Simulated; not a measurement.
# K3Ru2: one candidate of a structure search, part 4 of 4

The task: take a trial cell of K3Ru2 to zero force and stress.

DFT PBE, scalar-relativistic, plane waves, PAW.

## Step 6: Final relaxation

The end of the coarse run is made exact in the group found at a tolerance of 0.06 Å and reduced to its primitive cell.

The input, input.yaml:

```yaml
crystal:
  lattice:
    - [4.0394651723, 0.0, 0.0]
    - [-2.0197325861, 3.4982794569, 0.0]
    - [0.0, 0.0, 14.2563679517]
  atoms:
    - { symbol: K, position: [0.0, 0.0, 0.0508248717] }
    - { symbol: K, position: [0.6666666667, 0.3333333333, 0.439689564] }
    - { symbol: K, position: [0.3333333333, 0.6666666667, 0.7476508688] }
    - { symbol: Ru, position: [0.3333333333, 0.6666666667, 0.2397999266] }
    - { symbol: Ru, position: [0.0, 0.0, 0.2715304687] }
basis:
  ecutwfc: 420
kpoints:
  mp_grid: { grid: [12, 12, 4] }
hamiltonian:
  xc: pbe
scf:
  occupations: { method: gaussian, width: 0.1 }
output:
  forces: true
  stress: true
  eigenvalues: true
  write_density: true
  write_potential: true
  elf: true
  volumetric_format: npy
relax:
  adjacent_minimum: "off"
  f_tol: 0.01
  max_steps: 80
  cell: { stress_tol: 0.05 }
```

Run with:

```sh
dft run input.yaml --threads 1 --pin off --max-ram 2560MiB --backend cpu --events-out ev --progress --plain --runs-dir out
```

What it wrote:

```text
Warning: RAYON_NUM_THREADS=1 ignored (pool sized by the plan → 1); use --threads N
Engine: dft, aarch64-unknown-linux-gnu
Pseudopotentials: kind: paw
Pseudopotential: K, paw, valence charge 9, recommended cutoff 420 eV (normal), K.paw
Pseudopotential: Ru, paw, valence charge 16, recommended cutoff 420 eV (normal), Ru.paw
Functional definition: PBE
  parameter kappa = 0.804
  parameter beta = 0.06672455060314922
  exchange = pbe_x(kappa = kappa, mu = beta*pi^2/3)
  correlation = pbe_c(beta = beta)
Crystal: 5 atoms, lattice volume = 201.459 Å³
Basis set: ecut = 420 eV, 3947 PW (Γ), exchange–correlation on 60×60×192 points (8 copies of the dense FFT grid, shifted against one another)
Bands: 36, of which v1, the nominal top of the filled ones, is band 30 counted from 1 (29 counted from 0)
Symmetry: 6 space group operations
Space group: P3m1 (ITA 156), of the structure as read, at distance tolerance 5.9e-5 Å
k-points: 69 of 576 (time reversal used)
Non-local potential: K, projectors of the file, l = 0: 3, l = 1: 2, l = 2: 2
Non-local potential: Ru, projectors of the file, l = 0: 3, l = 1: 2, l = 2: 2, l = 3: 1
PAW form: soft (Blöchl's): semilocal exchange-correlation on the pseudo side does not see the compensation charge
PAW one-centre angular grid: K, 110 points (default); XC on 64 Gauss nodes
PAW one-centre angular grid: Ru, 590 points (default); XC on 64 Gauss nodes
Initial density: superposition of atomic densities (neutral atoms: chi_scale 0, normalization atom), corrected by the library's trained network
Initial wavefunctions: pseudopotential atomic-orbital guess
Functional: x = pbe(κ = 0.804, μ = 0.2195149727645171), c = pbe(β = 0.06672455060314922)
SCF iter   1: F=—  HF=-16367.738099 eV  |F-HF|=—  |Δ(HF+E_count)|=         —  Δρ=6.59e-3  dr2=3.03e-1  ethr=1.77e-3  ⟨swp⟩=6.5  Hψ=9716  notcnv=0
preconditioner: auto → LDOS  [metal: Δε(μ)=0.034 eV  Ē_g=9.825 eV  σ=0.100 eV  W_gap=0.19  n_scr=40 (ndim 8)  ℏωp=15.9 eV  f_vac=0.047  D(μ)=3.66/eV (n_scr^D=14)  β→1.0]
SCF iter   2: F=—  HF=-16367.714361 eV  |F-HF|=—  |Δ(HF+E_count)|=   2.37e-2  Δρ=4.31e-3  dr2=5.94e-2  ethr=5.13e-4  ⟨swp⟩=2.1  Hψ=4056  notcnv=0  defer=60
SCF iter   3: F=—  HF=-16367.706227 eV  |F-HF|=—  |Δ(HF+E_count)|=   8.13e-3  Δρ=1.38e-3  dr2=7.02e-3  ethr=1.01e-4  ⟨swp⟩=2.1  Hψ=4380  notcnv=0  defer=60
SCF iter   4: F=—  HF=-16367.704879 eV  |F-HF|=—  |Δ(HF+E_count)|=   1.35e-3  Δρ=3.26e-4  dr2=3.31e-4  ethr=1.19e-5  ⟨swp⟩=2.0  Hψ=3014  notcnv=0  defer=60
SCF iter   5: F=—  HF=-16367.704814 eV  |F-HF|=—  |Δ(HF+E_count)|=   6.53e-5  Δρ=7.47e-5  dr2=3.60e-5  ethr=5.61e-7  ⟨swp⟩=2.0  Hψ=4005  notcnv=0  defer=60
SCF iter   6: F=—  HF=-16367.704985 eV  |F-HF|=—  |Δ(HF+E_count)|=   1.71e-4  Δρ=1.91e-5  dr2=8.55e-7  ethr=6.09e-8  ⟨swp⟩=2.0  Hψ=3633  notcnv=0  defer=43
SCF iter   7: F=—  HF=-16367.704985 eV  |F-HF|=—  |Δ(HF+E_count)|=   3.35e-7  Δρ=6.85e-6  dr2=2.46e-7  ethr=1.69e-10  ⟨swp⟩=12.9  Hψ=18273  notcnv=0
SCF iter   8: F=-16367.704985 eV  HF=-16367.704985 eV  |F-HF|=2.36e-11  |Δ(HF+E_count)|=   1.85e-8  Δρ=1.92e-6  dr2=1.39e-8  ethr=1.69e-10  ⟨swp⟩=7.0  Hψ=13753  notcnv=0
SCF 1 converged in 8 iterations: F = -16367.704985 eV  dr2 = 1.39e-8
relax step   1: F+E_penalty+E_count = -16367.70498538 eV  Δ(F+E_penalty+E_count) = +0.000e0 eV  max|allowed force component| = 1.374e-1 eV/Å  Δτ_max = 0.0000 Å  P = -0.006 GPa  Ω = 201.459 Å³  (8 SCF iters, dr2 threshold 1.00e-7 eV, accepted)
Crystal: 5 atoms, lattice volume = 201.384 Å³
Initial density: handed on by an earlier stage of this run
Initial wavefunctions: those handed on with the density
iter 1 solved again at ethr=3.49e-5 eV; its pass at ethr=3.10e-3 eV (dr2=2.06e-2 eV) is discarded
SCF iter   1: F=—  HF=-16367.708571 eV  |F-HF|=—  |Δ(HF+E_count)|=         —  Δρ=1.85e-3  dr2=2.15e-2  ethr=3.49e-5  ⟨swp⟩=2.1  Hψ=11127  notcnv=0
preconditioner: auto → LDOS  [metal: Δε(μ)=0.016 eV  Ē_g=9.767 eV  σ=0.100 eV  W_gap=0.09  n_scr=40 (ndim 8)  ℏωp=15.9 eV  f_vac=0.069  D(μ)=3.83/eV (n_scr^D=26)  β→1.0]
SCF iter   2: F=—  HF=-16367.707429 eV  |F-HF|=—  |Δ(HF+E_count)|=   1.14e-3  Δρ=1.04e-3  dr2=3.49e-3  ethr=3.49e-5  ⟨swp⟩=2.0  Hψ=4218  notcnv=0
SCF iter   3: F=—  HF=-16367.706545 eV  |F-HF|=—  |Δ(HF+E_count)|=   8.84e-4  Δρ=2.05e-4  dr2=1.60e-4  ethr=5.92e-6  ⟨swp⟩=2.0  Hψ=4291  notcnv=0
SCF iter   4: F=—  HF=-16367.706701 eV  |F-HF|=—  |Δ(HF+E_count)|=   1.55e-4  Δρ=3.58e-5  dr2=3.88e-6  ethr=2.71e-7  ⟨swp⟩=2.2  Hψ=3380  notcnv=0
SCF iter   5: F=-16367.706700 eV  HF=-16367.706700 eV  |F-HF|=1.41e-7  |Δ(HF+E_count)|=   1.95e-7  Δρ=9.96e-6  dr2=4.22e-7  ethr=8.47e-10  ⟨swp⟩=10.9  Hψ=19516  notcnv=0
SCF 2 converged in 5 iterations: F = -16367.706700 eV  dr2 = 4.22e-7
relax step   2: F+E_penalty+E_count = -16367.70670032 eV  Δ(F+E_penalty+E_count) = -1.715e-3 eV  max|allowed force component| = 7.474e-2 eV/Å  Δτ_max = 0.0131 Å  P = +0.001 GPa  Ω = 201.384 Å³  energy of the carried Pulay correction = +5.490e-6 eV  (5 SCF iters, dr2 threshold 5.00e-7 eV, accepted)
Crystal: 5 atoms, lattice volume = 200.537 Å³
iter 1 solved again at ethr=1.27e-4 eV; its pass at ethr=3.10e-3 eV (dr2=7.50e-2 eV) is discarded
SCF iter   1: F=—  HF=-16367.711271 eV  |F-HF|=—  |Δ(HF+E_count)|=         —  Δρ=1.90e-3  dr2=7.68e-2  ethr=1.27e-4  ⟨swp⟩=1.0  Hψ=9261  notcnv=0
preconditioner: auto → LDOS  [metal: Δε(μ)=0.006 eV  Ē_g=9.759 eV  σ=0.100 eV  W_gap=0.03  n_scr=40 (ndim 8)  ℏωp=15.9 eV  f_vac=0.064  D(μ)=4.04/eV (n_scr^D=26)  β→1.0]
SCF iter   2: F=—  HF=-16367.708098 eV  |F-HF|=—  |Δ(HF+E_count)|=   3.17e-3  Δρ=8.13e-4  dr2=1.64e-3  ethr=1.27e-4  ⟨swp⟩=1.0  Hψ=2484  notcnv=0
SCF iter   3: F=—  HF=-16367.707789 eV  |F-HF|=—  |Δ(HF+E_count)|=   3.09e-4  Δρ=3.83e-4  dr2=3.72e-4  ethr=2.78e-6  ⟨swp⟩=2.1  Hψ=3900  notcnv=0
SCF iter   4: F=—  HF=-16367.707686 eV  |F-HF|=—  |Δ(HF+E_count)|=   1.03e-4  Δρ=4.82e-5  dr2=6.28e-6  ethr=6.31e-7  ⟨swp⟩=2.2  Hψ=3570  notcnv=0
SCF iter   5: F=—  HF=-16367.707886 eV  |F-HF|=—  |Δ(HF+E_count)|=   2.00e-4  Δρ=1.43e-5  dr2=1.15e-6  ethr=5.92e-10  ⟨swp⟩=11.5  Hψ=19902  notcnv=0
SCF iter   6: F=-16367.707886 eV  HF=-16367.707886 eV  |F-HF|=3.75e-9  |Δ(HF+E_count)|=   7.54e-8  Δρ=4.85e-6  dr2=6.90e-8  ethr=5.92e-10  ⟨swp⟩=8.6  Hψ=15096  notcnv=0
SCF 3 converged in 6 iterations: F = -16367.707886 eV  dr2 = 6.90e-8
relax step   3: F+E_penalty+E_count = -16367.70788552 eV  Δ(F+E_penalty+E_count) = -1.185e-3 eV  max|allowed force component| = 2.730e-2 eV/Å  Δτ_max = 0.0178 Å  P = -0.019 GPa  Ω = 200.537 Å³  energy of the carried Pulay correction = +6.779e-5 eV  (6 SCF iters, dr2 threshold 3.49e-7 eV, accepted)
Crystal: 5 atoms, lattice volume = 199.201 Å³
Basis set: ecut = 420 eV, 3911 PW (Γ), exchange–correlation on 60×60×192 points (8 copies of the dense FFT grid, shifted against one another)
iter 1 solved again at ethr=3.16e-4 eV; its pass at ethr=3.10e-3 eV (dr2=1.87e-1 eV) is discarded
SCF iter   1: F=—  HF=-16367.717001 eV  |F-HF|=—  |Δ(HF+E_count)|=         —  Δρ=2.95e-3  dr2=1.87e-1  ethr=3.16e-4  ⟨swp⟩=1.0  Hψ=10709  notcnv=0
preconditioner: auto → LDOS  [metal: Δε(μ)=0.004 eV  Ē_g=9.771 eV  σ=0.100 eV  W_gap=0.03  n_scr=38 (ndim 8)  ℏωp=16.0 eV  f_vac=0.057  D(μ)=4.16/eV (n_scr^D=26)  β→1.0]
SCF iter   2: F=—  HF=-16367.709333 eV  |F-HF|=—  |Δ(HF+E_count)|=   7.67e-3  Δρ=1.21e-3  dr2=3.38e-3  ethr=3.16e-4  ⟨swp⟩=1.0  Hψ=2484  notcnv=0
SCF iter   3: F=—  HF=-16367.708615 eV  |F-HF|=—  |Δ(HF+E_count)|=   7.17e-4  Δρ=6.76e-4  dr2=1.12e-3  ethr=5.73e-6  ⟨swp⟩=2.1  Hψ=4341  notcnv=0
SCF iter   4: F=—  HF=-16367.708310 eV  |F-HF|=—  |Δ(HF+E_count)|=   3.06e-4  Δρ=1.43e-4  dr2=4.71e-5  ethr=1.90e-6  ⟨swp⟩=2.0  Hψ=3180  notcnv=0
SCF iter   5: F=—  HF=-16367.708331 eV  |F-HF|=—  |Δ(HF+E_count)|=   2.11e-5  Δρ=2.28e-5  dr2=2.06e-6  ethr=7.99e-8  ⟨swp⟩=2.0  Hψ=3433  notcnv=0
SCF iter   6: F=—  HF=-16367.708516 eV  |F-HF|=—  |Δ(HF+E_count)|=   1.86e-4  Δρ=7.19e-6  dr2=2.35e-7  ethr=3.49e-9  ⟨swp⟩=2.0  Hψ=3360  notcnv=0
SCF iter   7: F=-16367.708516 eV  HF=-16367.708516 eV  |F-HF|=1.19e-8  |Δ(HF+E_count)|=   6.35e-9  Δρ=2.79e-6  dr2=2.83e-8  ethr=7.89e-11  ⟨swp⟩=9.5  Hψ=15357  notcnv=0
SCF 4 converged in 7 iterations: F = -16367.708516 eV  dr2 = 2.83e-8
relax step   4: F+E_penalty+E_count = -16367.70851610 eV  Δ(F+E_penalty+E_count) = -6.306e-4 eV  max|allowed force component| = 4.271e-3 eV/Å  Δτ_max = 0.0221 Å  P = -0.013 GPa  Ω = 199.201 Å³  energy of the carried Pulay correction = +1.666e-4 eV  (7 SCF iters, dr2 threshold 4.66e-8 eV, accepted)
Initial wavefunctions: pseudopotential atomic-orbital guess (no wavefunctions were taken with the density)
iter 1 solved again at ethr=6.96e-7 eV; its pass at ethr=3.10e-3 eV (dr2=4.11e-4 eV) is discarded
SCF iter   1: F=—  HF=-16367.708189 eV  |F-HF|=—  |Δ(HF+E_count)|=         —  Δρ=1.64e-5  dr2=1.07e-7  ethr=6.96e-7  ⟨swp⟩=3.1  Hψ=15499  notcnv=0
eigensolver tolerance schedule: the retry pair's looser diagonalisation over-reported the residual by 3823.02 of it (diagonalisation noise at 6.09 of the residual, at the tolerance the schedule requests for it); recorded, not acted on — ethr = c·dr2/N_el stays at c = 1.0e-1
preconditioner: auto → LDOS  [metal: Δε(μ)=0.022 eV  Ē_g=9.761 eV  σ=0.100 eV  W_gap=0.12  n_scr=38 (ndim 8)  ℏωp=16.0 eV  f_vac=0.058  D(μ)=3.66/eV (n_scr^D=14)  β→1.0]
SCF iter   2: F=—  HF=-16367.708406 eV  |F-HF|=—  |Δ(HF+E_count)|=   2.16e-4  Δρ=5.48e-6  dr2=3.40e-8  ethr=1.82e-10  ⟨swp⟩=3.0  Hψ=6091  notcnv=0
SCF iter   3: F=—  HF=-16367.708406 eV  |F-HF|=—  |Δ(HF+E_count)|=   1.00e-8  Δρ=1.15e-6  dr2=4.47e-9  ethr=5.77e-11  ⟨swp⟩=2.0  Hψ=4219  notcnv=0
SCF iter   4: F=—  HF=-16367.708406 eV  |F-HF|=—  |Δ(HF+E_count)|=  2.15e-10  Δρ=3.45e-7  dr2=2.57e-10  ethr=7.57e-12  ⟨swp⟩=2.0  Hψ=3182  notcnv=0
SCF iter   5: F=—  HF=-16367.708406 eV  |F-HF|=—  |Δ(HF+E_count)|=  4.00e-11  Δρ=1.18e-7  dr2=7.77e-11  ethr=1.00e-12  ⟨swp⟩=7.4  Hψ=12616  notcnv=0
SCF iter   6: F=-16367.708406 eV  HF=-16367.708406 eV  |F-HF|=1.27e-11  |Δ(HF+E_count)|=  3.64e-12  Δρ=3.97e-8  dr2=9.91e-12  ethr=1.00e-12  ⟨swp⟩=5.6  Hψ=10145  notcnv=0
SCF 5 converged in 6 iterations: F = -16367.708406 eV  dr2 = 9.91e-12
relax step   5: F+E_penalty+E_count = -16367.70840561 eV  Δ(F+E_penalty+E_count) = +1.105e-4 eV  max|allowed force component| = 4.265e-3 eV/Å  Δτ_max = 0.0000 Å  P = -0.012 GPa  Ω = 199.201 Å³  stress off target by 2.57e-2 GPa  SCF on the basis re-selected at this cell (its energy is not comparable with the rows above)  (6 SCF iters)
basis re-selected at this cell: Δ(F+E_penalty+E_count) = +1.105e-4 eV, ΔP = +0.001 GPa vs the last step (what re-selecting the basis moved, of the pressure what is left beyond the Pulay correction that the steps carried, after the strain that the cell walked since its last selection, with what the two solves' SCF thresholds leave and, on support functions, any second-order correction that the steps lacked; it is no measure of the basis error at this ecutwfc). This SCF's stress stands 2.57e-2 GPa from its target on what of the cell is left free (relax.cell.stress_tol is 5.00e-2 GPa) and its largest allowed force component is 4.27e-3 eV/Å (relax.f_tol is 1.00e-2 eV/Å): within both
SCF converged after 6 iterations
Free energy (F): -16367.708406 eV
Harris-Foulkes:  -16367.708406 eV  (|F-HF|=1.27e-11)
Internal energy: -16367.690129 eV  (E = F + TS)
E sigma→0 (E₀):  -16367.699268 eV
Entropy (-TS):   -0.018276 eV (-3.655 meV/atom)
Fermi energy:    5.261061 eV
--- Per-component energies (eV) ---
  E_band       = -985.884155
  E_kinetic    = 1788.077274
  E_local      = -14478.568652  (includes V_loc(G=0)·N_el)
  E_nonlocal   = 729.933624
  E_hartree    = 6237.129914
  E_xc         = -780.997552
  E_vxc        = -965.438504  (∫ρ·V_xc dr)
  E_paw        = -9269.358039  (= ΣΔE_a)
  E_vpaw       = -534.147206  (= ΣTr[D̂ρ^β])
  E_aug_tail   = -0.000386  (compensation charges beyond the density's cutoff)
  E_ewald      = -593.906313
  E_smearing   = -0.018276  (= −TS)
  E_closure    = 0.000000  (closes the sum)
  Σ components = -16367.708406   (vs F -16367.708406, Δ=0.00e0)
--- Forces (eV/Å), atoms counted from 1 ---
  atom   1  K      0.00000000     0.00000000     0.00426295
  atom   2  K      0.00000000    -0.00000000    -0.00407263
  atom   3  K      0.00000000     0.00000000    -0.00032796
  atom   4  Ru    -0.00000000    -0.00000000     0.00354876
  atom   5  Ru     0.00000000     0.00000000    -0.00342311
  max |Σ_I F_I| component: 1.20e-5 eV/Å
--- Stress (GPa, compression-positive) ---
       -0.005532      -0.000000       0.000000
        0.000000      -0.005532       0.000000
        0.000000       0.000000      -0.025696
  P = ⅓ Tr σ = -0.0123 GPa (-0.123 kbar)
--- Band table (eV; the first three rows and the last of 69) ---
  k-point 0: bands = ["-67.3428", "-66.9859", "-37.8081", "-37.8081", "-37.0716", "-36.8726", "-36.7735", "-36.7735", "-26.9327", "-25.9526", "-25.6901", "-10.4118", "-10.3306", "-10.3306", "-9.4314", "-9.3860", "-9.3860", "-9.2093", "-9.1105", "-9.1105", "0.8693", "2.2541", "2.2541", "2.7846", "2.9131", "2.9131", "3.4081", "3.8993", "4.4173", "4.4173", "4.8069", "5.8462", "5.9600", "5.9600", "6.0811", "8.3962"]
  k-point 1: bands = ["-67.3428", "-66.9859", "-37.8081", "-37.8081", "-37.0716", "-36.8726", "-36.7735", "-36.7735", "-26.9327", "-25.9526", "-25.6901", "-10.4118", "-10.3306", "-10.3306", "-9.4313", "-9.3860", "-9.3860", "-9.2093", "-9.1105", "-9.1105", "0.8700", "2.2541", "2.2541", "2.8193", "2.9131", "2.9131", "3.2436", "4.1662", "4.4173", "4.4173", "4.8046", "5.3153", "5.9600", "5.9600", "6.6339", "8.0615"]
  k-point 2: bands = ["-67.3428", "-66.9859", "-37.8081", "-37.8081", "-37.0716", "-36.8726", "-36.7735", "-36.7735", "-26.9327", "-25.9526", "-25.6901", "-10.4118", "-10.3306", "-10.3306", "-9.4313", "-9.3860", "-9.3860", "-9.2093", "-9.1105", "-9.1105", "0.8707", "2.2541", "2.2541", "2.8752", "2.9131", "2.9131", "3.1063", "4.4173", "4.4173", "4.5495", "4.7530", "4.8978", "5.9600", "5.9600", "7.0951", "7.6498"]
  k-point 68: bands = ["-67.1798", "-67.1527", "-37.9443", "-37.3730", "-37.3640", "-36.9044", "-36.8851", "-36.6263", "-26.9112", "-25.9308", "-25.6680", "-10.4841", "-10.4841", "-10.3724", "-9.5444", "-9.5417", "-9.3879", "-9.2740", "-9.2712", "-9.1638", "0.7300", "2.2719", "2.3893", "2.3992", "3.2739", "3.3405", "4.7769", "4.8051", "5.5831", "6.7497", "6.7674", "6.8935", "6.9897", "7.0776", "7.2510", "7.5635"]
--- Relaxed structure (4 steps of the walk, 4 accepted, 1 SCFs on fresh bases) ---
  F+E_penalty+E_count = -16367.70840561 eV   max|allowed force component| = 4.265e-3 eV/Å   (the final SCF, on the basis selected at the relaxed cell)
  cell:  # Å, volume = 199.2008 Å³
    - [4.044740925681972, -2.890500288664628e-11, -1.8660001666996093e-18]
    - [-2.022370462815953, 3.502848393381626, 3.73200033339921e-18]
    - [-6.585620580801119e-18, 1.140662944550699e-17, 14.059794397025627]
  atoms:
    - { symbol: K, position: [-1.4802973661453342e-17, -2.2761727531363442e-17, 0.04729131574599206] }
    - { symbol: K, position: [0.6666666666666669, 0.3333333333333333, 0.44234887347687357] }
    - { symbol: K, position: [0.3333333333333333, 0.6666666666666665, 0.7479366759267284] }
    - { symbol: Ru, position: [0.3333333333333333, 0.6666666666666665, 0.24044747873010205] }
    - { symbol: Ru, position: [-1.4802973661453345e-17, -2.3669316506229986e-17, 0.2714713559203041] }
```

Run time: 6.6 min. Hardware: 1 thread of Arm Neoverse N1, shared host; peak memory 0.65 GiB.

Step by step:

```
step  E - E(step 1) (eV/cell)  largest force component (eV/Å)  pressure (GPa)  volume (Å³)
   1                   0.0000                          0.1374           -0.01       201.46
   2                  -0.0017                          0.0747            0.00       201.38
   3                  -0.0029                          0.0273           -0.02       200.54
   4                  -0.0035                          0.0043           -0.01       199.20
   5                  -0.0034                          0.0043           -0.01       199.20
```

Step 1 is the start. Step 5 repeats the geometry before it on a plane-wave basis chosen anew for that cell, so its energy need not be comparable with the rows above.

|  | before | after | change |
| --- | --- | --- | --- |
| a (Å) | 4.039 | 4.045 | +0.1 % |
| b (Å) | 4.039 | 4.045 | +0.1 % |
| c (Å) | 14.256 | 14.060 | -1.4 % |
| volume (Å³/atom) | 40.29 | 39.84 | -1.1 % |
| shortest distance (Å) | 2.376 | 2.376 | 0.0 % |
| space group (0.01 Å) | P3m1 | P3m1 | same |

The run keeps the 6 symmetry operations of the start, so it could not have lowered the symmetry.

Density in a lattice plane of the grid's cell (edges 4.04 and 14.06 Å, at 0.667 of the third edge), which holds K and Ru.

Ten even steps from '0' (0.01 e/Å³) to '9' (10.00 e/Å³):
```
000000
000000
000000
001000
014100
001000
000000
000000
000000
000000
000000
000000
000000
001000
039300
015100
000000
000000
000000
000000
```
Columns run along the first of these edges and rows up along the second, over one cell in 6 and 20 even steps from the bottom left corner. Atoms in the plane (fractional): K at (0.33, 0.75), Ru at (0.33, 0.24).

ELF in the same plane.

Ten even steps from ' ' (0.02) to '@' (0.87):
```
  ::==::    
==--::--====
..      ..++
  ##@@##  ::
..@@**@@....
  %%@@%%  ..
..  ..  ..++
==::..::====
  ::--::    
            
..      ..==
    ..      
::------::..
----**----..
--**--**--..
--==##==--::
::--++--::..
  --##--    
..  ::  ..==
    ..    ..
```
Columns run along the first of these edges and rows up along the second, over one cell in 6 and 20 even steps from the bottom left corner. Atoms in the plane (fractional): K at (0.33, 0.75), Ru at (0.33, 0.24).

Both are smooth fields of the valence electrons: close to the nuclei they are not physical.

The highest ELF values outside the cores: 0.64 between the atoms, 1.8 Å from Ru.

## Step 7: Changing settings: ecutrho_ratio 12, preconditioner ldos

The input, input.yaml:

```yaml
crystal:
  lattice:
    - [4.0447409257, 0.0, 0.0]
    - [-2.0223704628, 3.5028483934, 0.0]
    - [0.0, 0.0, 14.059794397]
  atoms:
    - { symbol: K, position: [0.0, 0.0, 0.0472913157] }
    - { symbol: K, position: [0.6666666667, 0.3333333333, 0.4423488735] }
    - { symbol: K, position: [0.3333333333, 0.6666666667, 0.7479366759] }
    - { symbol: Ru, position: [0.3333333333, 0.6666666667, 0.2404474787] }
    - { symbol: Ru, position: [0.0, 0.0, 0.2714713559] }
basis:
  ecutwfc: 420
  ecutrho_ratio: 12
kpoints:
  mp_grid: { grid: [12, 12, 4] }
hamiltonian:
  xc: pbe
scf:
  occupations: { method: gaussian, width: 0.1 }
  mixing: { preconditioner: ldos }
output:
  forces: true
  eigenvalues: true
  stress: true
```

Run with:

```sh
dft run input.yaml --threads 1 --pin off --max-ram 2560MiB --backend cpu --events-out ev --progress --plain --runs-dir out
```

What it wrote, shortened:

```text
Warning: RAYON_NUM_THREADS=1 ignored (pool sized by the plan → 1); use --threads N
[...]
[... 4 set-up lines as earlier in the session ...]
[...]
Crystal: 5 atoms, lattice volume = 199.201 Å³
[...]
  atom   2  K      0.00000000    -0.00000000    -0.00405986
  atom   3  K      0.00000000    -0.00000000    -0.00032505
  atom   4  Ru     0.00000000     0.00000000     0.00356393
  atom   5  Ru    -0.00000000    -0.00000000    -0.00349444
[...]
--- Stress (GPa, compression-positive) ---
       -0.005508      -0.000000       0.000000
       -0.000000      -0.005508      -0.000000
        0.000000      -0.000000      -0.025555
  P = ⅓ Tr σ = -0.0122 GPa (-0.122 kbar)
--- Band table (eV; the first three rows and the last of 69) ---
[...]
```

It took 61 s on 1 thread of Arm Neoverse N1, shared host; peak memory 0.86 GiB.

| run | ending | energy change | pressure (GPa) | gap (eV) | force (eV/Å) | cycles | time |
| --- | --- | --- | --- | --- | --- | --- | --- |
| step 6 | converged | 0 | 0.0 | 0.00 | 0.00 | - | 6.6 min |
| variant | converged | 0.0 meV/atom | 0.0 | 0.00 | 0.00 | 8 | 61 s |

Changing the numerical grids and mixing hardly moves the energy: 0.0 meV/atom.

## Step 8: Outcome

This closing draws on all 4 parts. Changes of volume or cell count from the first structure of part 1.

```
                              quantity                                                                        value
symmetry at the end (tolerance 0.05 Å)                                                   space group P3m1 (No. 156)
                     conventional cell  a = 4.045 Å, b = 4.045 Å, c = 14.060 Å, α = 90.00°, β = 90.00°, γ = 120.00°
                                volume                                                                39.84 Å³/atom
              energy over the elements                                                                +0.61 eV/atom
                       gap on the mesh                                                                 none (metal)
```

**Reading.** The space group P3m1 (No. 156) is kept, and the volume per atom shrinks by 14.3 % from the first guess. The formation energy is positive, so the separate elements lie lower. No finished test with a distortion of lower symmetry is shown, so the end may be a saddle point. Other magnetic orders were not searched.
